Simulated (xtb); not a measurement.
# One shape, several levels: C2H4BClSi

We compute a comparison of 3 runs (GFN2-xTB, GFN0-xTB, GFN1-xTB) of C2H4BClSi. 

The calculation is run with xtb 6.7.1.

2 further runs of the same task are left out: 2 set aside as unsound or not needed.

## (1) The structure to begin with

C2H4BClSi has 9 atoms, charge 0, and is taken as a singlet. Geometry: optimised at GFN2-xTB.

Bond lengths: C1–C2 1.295 Å, C2–B3 1.434 Å, B3–Si4 1.885 Å, Si4–Cl5 2.047 Å, C1–H6 1.084 Å, C1–H7 1.084 Å, B3–H8 1.181 Å, Si4–H9 1.471 Å. Angles: C1–C2–B3 178.5°, C2–B3–Si4 117.3°, B3–Si4–Cl5 123.1°, C2–C1–H6 122.7°, C2–C1–H7 122.8°, C2–B3–H8 121.1°, Si4–B3–H8 121.6°, B3–Si4–H9 136.8°, Cl5–Si4–H9 100.1°, H6–C1–H7 114.5°.

## (2) Energy and forces at GFN2-xTB (run 1)

geom.xyz reads:

```xyz
9
start
C      1.43196    -0.26721    -1.61459
C      0.50064    -0.44893    -0.73268
B     -0.53692    -0.68344     0.22958
Si    -0.96621     0.72961     1.40152
Cl    -2.44230     0.60123     2.81371
H      1.23409     0.13460    -2.60137
H      2.47366    -0.49875    -1.42420
H     -1.10271    -1.71887     0.27507
H     -0.50360     2.10565     1.63585
```

The run is started by

```console
$ xtb geom.xyz --json --grad | tee geom.out
```

The program printed:

```text
* xtb version 6.7.1
[...]
          :  # basis functions                  36          :
[...]
          :  # electrons                        26          :
[...]
          :  Hamiltonian                  GFN2-xTB          :
[...]
          :  net charge                          0          :
          :  unpaired electrons                  0          :
[...]
   *** convergence criteria satisfied after 18 iterations ***
[...]
         ::                     SUMMARY                     ::
         :::::::::::::::::::::::::::::::::::::::::::::::::::::
         :: total energy             -13.779581626304 Eh    ::
         :: gradient norm              0.000717764030 Eh/a0 ::
         :: HOMO-LUMO gap              1.544215067043 eV    ::
         ::.................................................::
         :: SCC energy               -13.948615479443 Eh    ::
         :: -> isotropic ES            0.041600720856 Eh    ::
         :: -> anisotropic ES          0.000514551085 Eh    ::
         :: -> anisotropic XC         -0.000575213094 Eh    ::
         :: -> dispersion             -0.005681023090 Eh    ::
         :: repulsion energy           0.169033853139 Eh    ::
         :: add. restraining           0.000000000000 Eh    ::
         :: total charge              -0.000000000000 e     ::
         :::::::::::::::::::::::::::::::::::::::::::::::::::::
[...]
        13        2.0000           -0.3280219              -8.9259 (HOMO)
        14                         -0.2712730              -7.3817 (LUMO)
[...]
          | TOTAL ENERGY              -13.779581626304 Eh   |
          | GRADIENT NORM               0.000717764030 Eh/α |
          | HOMO-LUMO GAP               1.544215067043 eV   |
           -------------------------------------------------
[...]
```

Standard error:

```text
normal termination of xtb
```

It took 0.025 s on 1 thread of Intel Xeon 6975P-C (Granite Rapids), shared host.

## (3) Energy and gradient at GFN0-xTB (run 2)

struc.tmol reads:

```
$coord
      2.706019780324     -0.504944269131     -3.051125344655  c
      0.946064928128     -0.848356638854     -1.384562647265  c
     -1.014627971382     -1.291514422614      0.433839544239  b
     -1.825877948053      1.378763077788      2.648494627364  si
     -4.615278114174      1.136167596813      5.317141294121  cl
      2.332094002866      0.254362805553     -4.915880628270  h
      4.674534256263     -0.942508463562     -2.691338498061  h
     -2.083825564064     -3.248195433562      0.519808854827  h
     -0.951675524992      3.979107483497      3.091308480969  h
$end
```

The run is started by

```console
$ xtb --gfn0 --chrg 0 --grad -- struc.tmol > run.log 2> xtb.err
```

The program printed:

```text
* xtb version 6.7.1
[...]
          :  # basis functions                  40          :
[...]
          :  # electrons                        26          :
[...]
 Zeroth order Hamiltonian       ...        0 min,  0.000 sec ( 13.984%)
[...]
         ::                     SUMMARY                     ::
         :::::::::::::::::::::::::::::::::::::::::::::::::::::
         :: total energy             -13.781956524381 Eh    ::
         :: gradient norm              0.073124343323 Eh/a0 ::
         :: HOMO-LUMO gap              2.099513055257 eV    ::
         ::.................................................::
         :: H0 energy                -13.886927421112 Eh    ::
         :: repulsion energy           0.187765591551 Eh    ::
         :: electrostat energy        -0.068268502487 Eh    ::
         :: -> Gsolv                   0.000000000000 Eh    ::
         ::    -> Gsasa                0.000000000000 Eh    ::
         ::    -> Gshift               0.000000000000 Eh    ::
         :: dispersion energy         -0.002432598637 Eh    ::
         :: short-range corr.         -0.012093593695 Eh    ::
         :: add. restraining           0.000000000000 Eh    ::
         :: total charge               0.000000000000 e     ::
         :::::::::::::::::::::::::::::::::::::::::::::::::::::
[...]
        13        2.0000           -0.3831929             -10.4272 (HOMO)
        14                         -0.3060372              -8.3277 (LUMO)
[...]
          | TOTAL ENERGY              -13.781956524381 Eh   |
          | GRADIENT NORM               0.073124343323 Eh/α |
          | HOMO-LUMO GAP               2.099513055257 eV   |
           -------------------------------------------------
[...]
```

Standard error:

```text
normal termination of xtb
```

Wall time 0.021 s (1 thread of Intel Xeon 6975P-C (Granite Rapids), shared host).

## (4) Energy and gradient at GFN1-xTB (run 3)

detailed.inp reads:

```
$chrg 0
$spin 0
$end
```

input.xyz reads:

```xyz
9
start
C      1.43196400    -0.26720500    -1.61458600
C      0.50063600    -0.44893100    -0.73267900
B     -0.53691800    -0.68344000     0.22957800
Si    -0.96621300     0.72961000     1.40152300
Cl    -2.44230000     0.60123400     2.81371000
H      1.23409100     0.13460300    -2.60137200
H      2.47365700    -0.49875400    -1.42419500
H     -1.10271300    -1.71887100     0.27507100
H     -0.50360500     2.10565300     1.63585000
```

The run is started by

```console
$ xtb input.xyz --json --grad --gfn 1 -I detailed.inp > xtb.out 2> xtb.err
```

The program printed:

```text
* xtb version 6.7.1
[...]
          :  # basis functions                  40          :
[...]
          :  # electrons                        26          :
[...]
          :  Hamiltonian                  GFN1-xTB          :
[...]
          :  net charge                          0          :
          :  unpaired electrons                  0          :
[...]
   *** convergence criteria satisfied after 11 iterations ***
[...]
         ::                     SUMMARY                     ::
         :::::::::::::::::::::::::::::::::::::::::::::::::::::
         :: total energy             -13.850267315134 Eh    ::
         :: gradient norm              0.043362610653 Eh/a0 ::
         :: HOMO-LUMO gap              2.408373236500 eV    ::
         ::.................................................::
         :: SCC energy               -14.032454202574 Eh    ::
         :: -> electrostatic           0.005678558959 Eh    ::
         :: repulsion energy           0.185559471911 Eh    ::
         :: dispersion energy         -0.003372584471 Eh    ::
         :: halogen bond corr.         0.000000000000 Eh    ::
         :: add. restraining           0.000000000000 Eh    ::
         :: total charge              -0.000000000000 e     ::
         :::::::::::::::::::::::::::::::::::::::::::::::::::::
[...]
        13        2.0000           -0.3712064             -10.1010 (HOMO)
        14                         -0.2827004              -7.6927 (LUMO)
[...]
          | TOTAL ENERGY              -13.850267315134 Eh   |
          | GRADIENT NORM               0.043362610653 Eh/α |
          | HOMO-LUMO GAP               2.408373236500 eV   |
           -------------------------------------------------
[...]
```

Standard error:

```text
normal termination of xtb
```

Run time: 0.025 s. Hardware: 1 thread of Intel Xeon 6975P-C (Granite Rapids), shared host.

## (5) All runs side by side

```
run     level  energy (Eh)  dipole moment (D)  HOMO energy (eV)  LUMO energy (eV)  wall time
  1  GFN2-xTB   -13.779582               1.84             -8.93             -7.38    0.025 s
  2  GFN0-xTB   -13.781957               7.75            -10.43             -8.33    0.021 s
  3  GFN1-xTB   -13.850267               2.59            -10.10             -7.69    0.025 s
```

## (6) Results

| quantity | value |
| --- | --- |
| run 3: total energy | -13.85027 Eh |
| run 3: dipole moment | 2.59 D |
| run 3: HOMO energy | -10.10 eV |
| run 3: LUMO energy | -7.69 eV |
| run 3: HOMO–LUMO gap | 2.41 eV |
| run 3: dispersion energy | -8.85 kJ/mol |
| run 3: largest force on an atom | 1.372 eV/Å |

In words: The dipole moment (its size) runs from 1.84 D (GFN2-xTB) to 7.75 D (GFN0-xTB). The HOMO–LUMO gap runs from 1.54 eV (GFN2-xTB) to 2.41 eV (GFN1-xTB). Force-field and semi-empirical energies have zeros of their own, so their totals don't compare. All runs together took 0.071 s, the longest 0.025 s.
